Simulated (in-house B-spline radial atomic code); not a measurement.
# Cn⁶²⁺: ionisation energy by several methods

How far do functionals differ on the ionisation energy of Cn⁶²⁺? Each run solves Cn⁶²⁺ and then the next ion ([Kr] 4d10 4f3).

Program: in-house B-spline radial atomic code version 1. Level of theory: scalar-relativistic (X2C), several functionals, spin-polarised; spherical all-electron atom at the radial basis limit. These are calculated values, not measurements, unless marked.

### 1 What is computed

| Item | Value |
| --- | --- |
| element | copernicium (Z = 112) |
| charge | +62 |
| electrons | 50 |
| configuration | [Kr] 4d10 4f4 |
| nucleus | Fermi, rms radius 6.072 fm |

Outer shells as boxes (Hund's rule):

[Kr] 4d10 4f4
```
[Kr] core
4d [↑↓][↑↓][↑↓][↑↓][↑↓]
4f [↑ ][↑ ][↑ ][↑ ][  ][  ][  ]
```

Where spins are not typed, each open shell is filled with up spins first.

The configuration is taken from the isoelectronic series, and need not be the lowest at this charge.

### 2 TPSS, a meta-GGA

Input settings:

```ini
Z = 112
electrons = 50.0
configuration = [Kr] 4d10 4f4
hamiltonian = x2c
method = tpss,tpss
spin_polarised = True
nucleus = fermi
rms_radius = 6.071585889341805
mass_number = 285
atomic_mass = 285.177227
speed_of_light = 137.035999084
```

The program writes no log. Results of the run, from its result record (rounded, main fields):

```text
status: converged
scf [iteration, energy, orbital gradient]:
  - [1, -44088.0952973, 0.148]
  - [2, -44088.1015333, 0.00195]
  - [3, -44088.1015381, 0.000825]
  - [4, -44088.1015389, 0.000355]
  - [5, -44088.101539, 5.33e-05]
  - [6, -44088.101539, 1.98e-05]
  - [7, -44088.101539, 1.14e-05]
  - [8, -44088.101539, 1.57e-06]
  - [9, -44088.101539, 5.74e-07]
energy [hartree]: {"total": -44088.101539, "kinetic": 64056.2990564, "nuclear": -116382.199652, "coulomb": 8812.10190225, "xc": -574.302845578}
orbitals [hartree, bohr; first row names the columns]:
  - ["name", "occ", "eps", "<r>", "<r^2>", "<1/r>", "r_max"]
  - ["1s up", 1.0, -7142.1488, 0.0087514, 0.00011697, 233.95, 0.004116]
  - ["1s down", 1.0, -7142.1496, 0.0087514, 0.00011697, 233.95, 0.004116]
  - ["2s up", 1.0, -1549.9493, 0.039901, 0.0019677, 58.647, 0.033999]
  - ["2s down", 1.0, -1549.9448, 0.0399, 0.0019676, 58.648, 0.033998]
  - ["2p up", 3.0, -1214.2089, 0.040282, 0.002019, 32.921, 0.030546]
  - ["2p down", 3.0, -1214.201, 0.040281, 0.0020189, 32.921, 0.030546]
  - ["3s up", 1.0, -503.16298, 0.10612, 0.013071, 19.679, 0.099275]
  - ["3s down", 1.0, -502.90308, 0.10606, 0.013057, 19.697, 0.099237]
  - ["3p up", 3.0, -412.79056, 0.11437, 0.015315, 13.021, 0.10637]
  - ["3p down", 3.0, -412.45346, 0.11429, 0.015294, 13.033, 0.10631]
  - ["3d up", 5.0, -351.13429, 0.10701, 0.013348, 11.169, 0.08884]
  - ["3d down", 5.0, -350.84514, 0.10692, 0.013323, 11.178, 0.08877]
  - ["4s up", 1.0, -220.06598, 0.2201, 0.054877, 8.503, 0.21582]
  - ["4s down", 1.0, -219.57298, 0.22029, 0.054966, 8.487, 0.2159]
  - ["4p up", 3.0, -188.60269, 0.24047, 0.06581, 6.2315, 0.23647]
  - ["4p down", 3.0, -188.17445, 0.24072, 0.065933, 6.2205, 0.23654]
  - ["4d up", 5.0, -164.65766, 0.24457, 0.068629, 5.477, 0.23737]
  - ["4d down", 5.0, -164.22437, 0.24491, 0.068807, 5.4663, 0.23749]
  - ["4f up", 4.0, -146.31154, 0.22485, 0.05719, 5.1097, 0.19423]
sum_r [bohr^k]: {"-1": 1141.503, "1": 7.537589, "2": 1.688602}
ionisation_energy [hartree]: 148.153938
```

It took 0.31 s on 1 thread, shared host.

The run also solves the next ion with the same method; the record keeps the difference, ionisation_energy. Meta-GGA runs start from a PBE run whose iterations are not counted.

### 3 exchange-only LDA

The settings differ from step 2 so:

```diff
@@ -4,3 +4,3 @@
 hamiltonian = x2c
-method = tpss,tpss
+method = lda,
 spin_polarised = True
```

Result record:

```text
status: converged
iterations: 8
energy [hartree]: {"total": -44055.1046228, "kinetic": 63969.8079932, "nuclear": -116294.239902, "coulomb": 8810.33727682, "xc": -541.009990836}
orbitals [hartree, bohr; first row names the columns]:
  - ["name", "occ", "eps", "<r>"]
  - ["1s up", 1.0, -7132.7581, 0.0087622]
  - ["1s down", 1.0, -7132.759, 0.0087622]
  - ["2s up", 1.0, -1548.0125, 0.039943]
  - ["2s down", 1.0, -1547.9944, 0.039942]
  - ["2p up", 3.0, -1213.6439, 0.040296]
  - ["2p down", 3.0, -1213.6234, 0.040294]
  - ["3s up", 1.0, -502.45327, 0.10623]
  - ["3s down", 1.0, -502.1255, 0.10618]
  - ["3p up", 3.0, -412.48645, 0.11444]
  - ["3p down", 3.0, -412.11153, 0.11437]
  - ["3d up", 5.0, -351.01029, 0.10702]
  - ["3d down", 5.0, -350.69926, 0.10694]
  - ["4s up", 1.0, -219.66457, 0.2201]
  - ["4s down", 1.0, -219.17848, 0.22024]
  - ["4p up", 3.0, -188.29167, 0.24058]
  - ["4p down", 3.0, -187.85829, 0.24079]
  - ["4d up", 5.0, -164.47776, 0.24461]
  - ["4d down", 5.0, -164.05287, 0.2449]
  - ["4f up", 4.0, -146.22785, 0.22478]
sum_r [bohr^k]: {"-1": 1140.468, "1": 7.538931, "2": 1.689385}
ionisation_energy [hartree]: 148.074797
```

Run time: 0.16 s. Hardware: 1 thread, shared host.

### 4 LDA (VWN5)

The settings differ from step 3 so:

```diff
@@ -4,3 +4,3 @@
 hamiltonian = x2c
-method = lda,
+method = lda,vwn
 spin_polarised = True
```

Result record:

```text
status: converged
iterations: 8
energy [hartree]: {"total": -44061.848973, "kinetic": 63971.6358573, "nuclear": -116296.464811, "coulomb": 8810.75278857, "xc": -547.772807415}
orbitals [hartree, bohr; first row names the columns]:
  - ["name", "occ", "eps", "<r>"]
  - ["1s up", 1.0, -7132.9437, 0.0087622]
  - ["1s down", 1.0, -7132.9446, 0.0087622]
  - ["2s up", 1.0, -1548.1704, 0.039942]
  - ["2s down", 1.0, -1548.1525, 0.039941]
  - ["2p up", 3.0, -1213.8002, 0.040296]
  - ["2p down", 3.0, -1213.78, 0.040294]
  - ["3s up", 1.0, -502.58953, 0.10622]
  - ["3s down", 1.0, -502.27102, 0.10618]
  - ["3p up", 3.0, -412.62014, 0.11444]
  - ["3p down", 3.0, -412.2563, 0.11437]
  - ["3d up", 5.0, -351.14544, 0.10702]
  - ["3d down", 5.0, -350.84336, 0.10694]
  - ["4s up", 1.0, -219.78133, 0.22009]
  - ["4s down", 1.0, -219.31476, 0.22023]
  - ["4p up", 3.0, -188.40632, 0.24056]
  - ["4p down", 3.0, -187.99148, 0.24077]
  - ["4d up", 5.0, -164.59145, 0.24459]
  - ["4d down", 5.0, -164.18499, 0.24487]
  - ["4f up", 4.0, -146.34214, 0.22475]
sum_r [bohr^k]: {"-1": 1140.489, "1": 7.538394, "2": 1.689094}
ionisation_energy [hartree]: 148.190123
```

Run time: 0.16 s. Hardware: 1 thread, shared host.

### 5 LDA (PW92)

The settings differ from step 4 so:

```diff
@@ -4,3 +4,3 @@
 hamiltonian = x2c
-method = lda,vwn
+method = lda,pw
 spin_polarised = True
```

Result record:

```text
status: converged
iterations: 8
energy [hartree]: {"total": -44061.8295774, "kinetic": 63971.6437906, "nuclear": -116296.474369, "coulomb": 8810.75448944, "xc": -547.753488267}
orbitals [hartree, bohr; first row names the columns]:
  - ["name", "occ", "eps", "<r>"]
  - ["1s up", 1.0, -7132.9436, 0.0087622]
  - ["1s down", 1.0, -7132.9444, 0.0087622]
  - ["2s up", 1.0, -1548.1702, 0.039942]
  - ["2s down", 1.0, -1548.1523, 0.039941]
  - ["2p up", 3.0, -1213.7999, 0.040296]
  - ["2p down", 3.0, -1213.7797, 0.040294]
  - ["3s up", 1.0, -502.5892, 0.10622]
  - ["3s down", 1.0, -502.27064, 0.10618]
  - ["3p up", 3.0, -412.6198, 0.11444]
  - ["3p down", 3.0, -412.2559, 0.11437]
  - ["3d up", 5.0, -351.1451, 0.10702]
  - ["3d down", 5.0, -350.84297, 0.10694]
  - ["4s up", 1.0, -219.78094, 0.22009]
  - ["4s down", 1.0, -219.31427, 0.22023]
  - ["4p up", 3.0, -188.40591, 0.24056]
  - ["4p down", 3.0, -187.99098, 0.24077]
  - ["4d up", 5.0, -164.59103, 0.24459]
  - ["4d down", 5.0, -164.18449, 0.24487]
  - ["4f up", 4.0, -146.34174, 0.22475]
sum_r [bohr^k]: {"-1": 1140.489, "1": 7.538392, "2": 1.689093}
ionisation_energy [hartree]: 148.189716
```

It took 0.17 s on 1 thread, shared host.

### 6 PBE, a GGA

The settings differ from step 5 so:

```diff
@@ -4,3 +4,3 @@
 hamiltonian = x2c
-method = lda,pw
+method = pbe,pbe
 spin_polarised = True
```

Result record:

```text
status: converged
iterations: 8
energy [hartree]: {"total": -44090.8827589, "kinetic": 64074.0026727, "nuclear": -116400.436583, "coulomb": 8812.67603996, "xc": -577.124888661}
orbitals [hartree, bohr; first row names the columns]:
  - ["name", "occ", "eps", "<r>"]
  - ["1s up", 1.0, -7139.7779, 0.0087518]
  - ["1s down", 1.0, -7139.7786, 0.0087518]
  - ["2s up", 1.0, -1549.5699, 0.039907]
  - ["2s down", 1.0, -1549.5594, 0.039906]
  - ["2p up", 3.0, -1213.9938, 0.040288]
  - ["2p down", 3.0, -1213.981, 0.040286]
  - ["3s up", 1.0, -502.98258, 0.10614]
  - ["3s down", 1.0, -502.66824, 0.10608]
  - ["3p up", 3.0, -412.6846, 0.1144]
  - ["3p down", 3.0, -412.31536, 0.11432]
  - ["3d up", 5.0, -351.14454, 0.107]
  - ["3d down", 5.0, -350.84536, 0.10691]
  - ["4s up", 1.0, -219.94777, 0.22001]
  - ["4s down", 1.0, -219.46731, 0.22018]
  - ["4p up", 3.0, -188.48801, 0.24049]
  - ["4p down", 3.0, -188.06995, 0.24072]
  - ["4d up", 5.0, -164.62742, 0.24456]
  - ["4d down", 5.0, -164.21488, 0.24487]
  - ["4f up", 4.0, -146.33895, 0.22481]
sum_r [bohr^k]: {"-1": 1141.737, "1": 7.537125, "2": 1.688473}
ionisation_energy [hartree]: 148.185001
```

Wall time 0.18 s (1 thread, shared host).

### 7 Results

| method | rung | total energy (hartree) | ΔSCF (eV) | −ε highest (eV) |
| --- | --- | --- | --- | --- |
| exchange-only LDA | LDA | -44055.1046 | 4029.32 | 3979.06 (4f up) |
| LDA (VWN5) | LDA | -44061.8490 | 4032.46 | 3982.17 (4f up) |
| LDA (PW92) | LDA | -44061.8296 | 4032.45 | 3982.16 (4f up) |
| PBE | GGA | -44090.8828 | 4032.32 | 3982.09 (4f up) |
| TPSS | meta-GGA | -44088.1015 | 4031.47 | 3981.34 (4f up) |

For the ionisation energy the methods span 3.14 eV, from exchange-only LDA (4029.32 eV) to LDA (VWN5) (4032.46 eV), which is 0.078 % of the mean. No tabulated value is at hand. Relativistic terms that a run leaves out are large in so heavy an atom.

Members of this set that are not shown: 1 did not converge; 1 used exact exchange with fractional occupations of an open shell, which is unsound here.

What each method cost (CPU seconds, one thread, shared host; runs marked * also made radial tables):

| method | CPU time |
| --- | --- |
| exchange-only LDA | 0.16 s |
| LDA (VWN5) | 0.16 s |
| LDA (PW92) | 0.17 s |
| PBE | 0.18 s |
| TPSS | 0.31 s |
